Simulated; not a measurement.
**Mn3ZnN: one geometry, two states**

Aim: solve Mn3ZnN (a thin film with vacuum on both sides) from each of its saved states, at one geometry and mesh, and see which is lowest and how they differ.

Method: DFT, r2SCAN, with U_eff = 3.7 eV on Mn d, dipole correction along c, plane waves, PAW.

**1. Geometry**

Cell: a = 3.909 Å, b = 3.973 Å, c = 19.038 Å, α = 90.00°, β = 90.00°, γ = 89.15°. First neighbours, in Å: Mn1: 1 N at 2.07; Mn2: 1 N at 1.58; Mn3: 2 N at 1.72 to 2.27; Zn4: 7 Mn at 2.53 to 2.91; N5: 4 Mn at 1.58 to 2.27.

As a file:

```
CELL_PARAMETERS angstrom
3.90876 0.00000 0.00000
0.05922 3.97286 0.00000
0.00000 0.00000 19.03759
ATOMIC_POSITIONS crystal
Mn 0.49590 0.49407 0.44649
Mn 0.02003 0.52126 0.55097
Mn 0.46928 0.98918 0.54824
Zn 0.03621 0.01814 0.44937
N 0.42113 0.55943 0.55351
```

The states: A, Mn1 up, Mn2 down, Mn3 up (collinear spin); B, Mn1 down, Mn2 up, Mn3 up (collinear spin). Each run reads its own saved solution as saved_state.

**2. State A: the run**

Contents of input.yaml:

```yaml
crystal:
  lattice:
    - [3.908763, 0.0, 0.0]
    - [0.059218, 3.97286, 0.0]
    - [0.0, 0.0, 19.03759278]
  atoms:
    - { symbol: Mn, position: [0.495899, 0.494074, 0.44648502], spin: 4.5 }
    - { symbol: Mn, position: [0.020034, 0.521265, 0.55096996], spin: -4.5 }
    - { symbol: Mn, position: [0.469284, 0.989179, 0.54823581], spin: 4.5 }
    - { symbol: Zn, position: [0.036209, 0.018143, 0.44936857] }
    - { symbol: "N", position: [0.421128, 0.559427, 0.55351498] }
kpoints:
  mp_grid: { grid: [5, 5, 1], shift: [0.0, 0.0, 0.0] }
magnetization:
  spin_polarized: true
scf:
  occupations: { method: fermi_dirac }
  lower_state_search: "off"
  max_iter: 200
hamiltonian:
  pseudopotentials: { kind: paw }
  xc: r2scan
  hubbard:
    projectors: all-electron-ortho-atomic
    sites: [{ species: Mn, l: d, u_eff: 3.7 }]
efield:
  axis: 3
  dipole_correction: true
basis:
  ecutwfc: 500
  fft_grid_basis: typed
output:
  forces: true
  stress: true
  eigenvalues: true
  populations: true
  elf: true
  write_potential: true
  volumetric_format: npy
  dos:
    e_range: [-12, 8]
    de: 0.05
    projected: { site_lists: { Mn: [Mn], "N": ["N"], Zn: [Zn] } }
    method: { smearing: { sigma: 0.1, scheme: gaussian } }
  write_potential_components: true
checkpoint:
  read: saved_state
```

Started as:

```sh
dft run input.yaml --threads 1 --pin off --max-ram 2560MiB --backend cpu --events-out ev --progress --plain --runs-dir out
```

**4. Run from state B**

input.yaml: that of step 2 with these lines changed.

```diff
@@ -7,6 +7,6 @@
     - { symbol: Mn, position: [0.495899, 0.494074, 0.44648502], spin: 4.5 }
-    - { symbol: Mn, position: [0.020034, 0.521265, 0.55096996], spin: -4.5 }
+    - { symbol: Mn, position: [0.020034, 0.521265, 0.55096996], spin: 4.5 }
     - { symbol: Mn, position: [0.469284, 0.989179, 0.54823581], spin: 4.5 }
-    - { symbol: Zn, position: [0.036209, 0.018143, 0.44936857] }
-    - { symbol: "N", position: [0.421128, 0.559427, 0.55351498] }
+    - { symbol: Zn, position: [0.036209, 0.018143, 0.44936857], spin: 0.0 }
+    - { symbol: "N", position: [0.421128, 0.559427, 0.55351498], spin: 0.0 }
 kpoints:
```

(Steps that only read results are left out.)

**Question.** What will these runs give? Wanted: for each run, free energy; largest site moment; size of the net moment; gap; pressure; largest force.

**Answer**, as computed:

```tsv
state	free energy (meV/atom)	largest site moment (μB)	size of the net moment (μB/cell)	gap (eV)	pressure (GPa)	largest force (eV/Å)	SCF cycles
A	0.0	3.99	4.77	metal	5.6	11.40	11
B	30.7	3.98	3.42	metal	6.0	11.84	13
```

**Reading.** State A wins by 30.7 meV per atom over B. Every run converged, so convergence alone does not show that a state is the lowest.

Limits of this run: the exchange-correlation potential is rough where the density is thin; the k mesh is coarse if the cell is a metal; atoms or cell far from equilibrium; stress is the mean over slab and vacuum.

Run times: of two timed runs behind this (inputs of 5 atoms), the shorter needed 2.9 min of wall time and the longer 3.3 min, on one thread of Arm Neoverse V1. The hosts were shared with other jobs. The program was a development build.
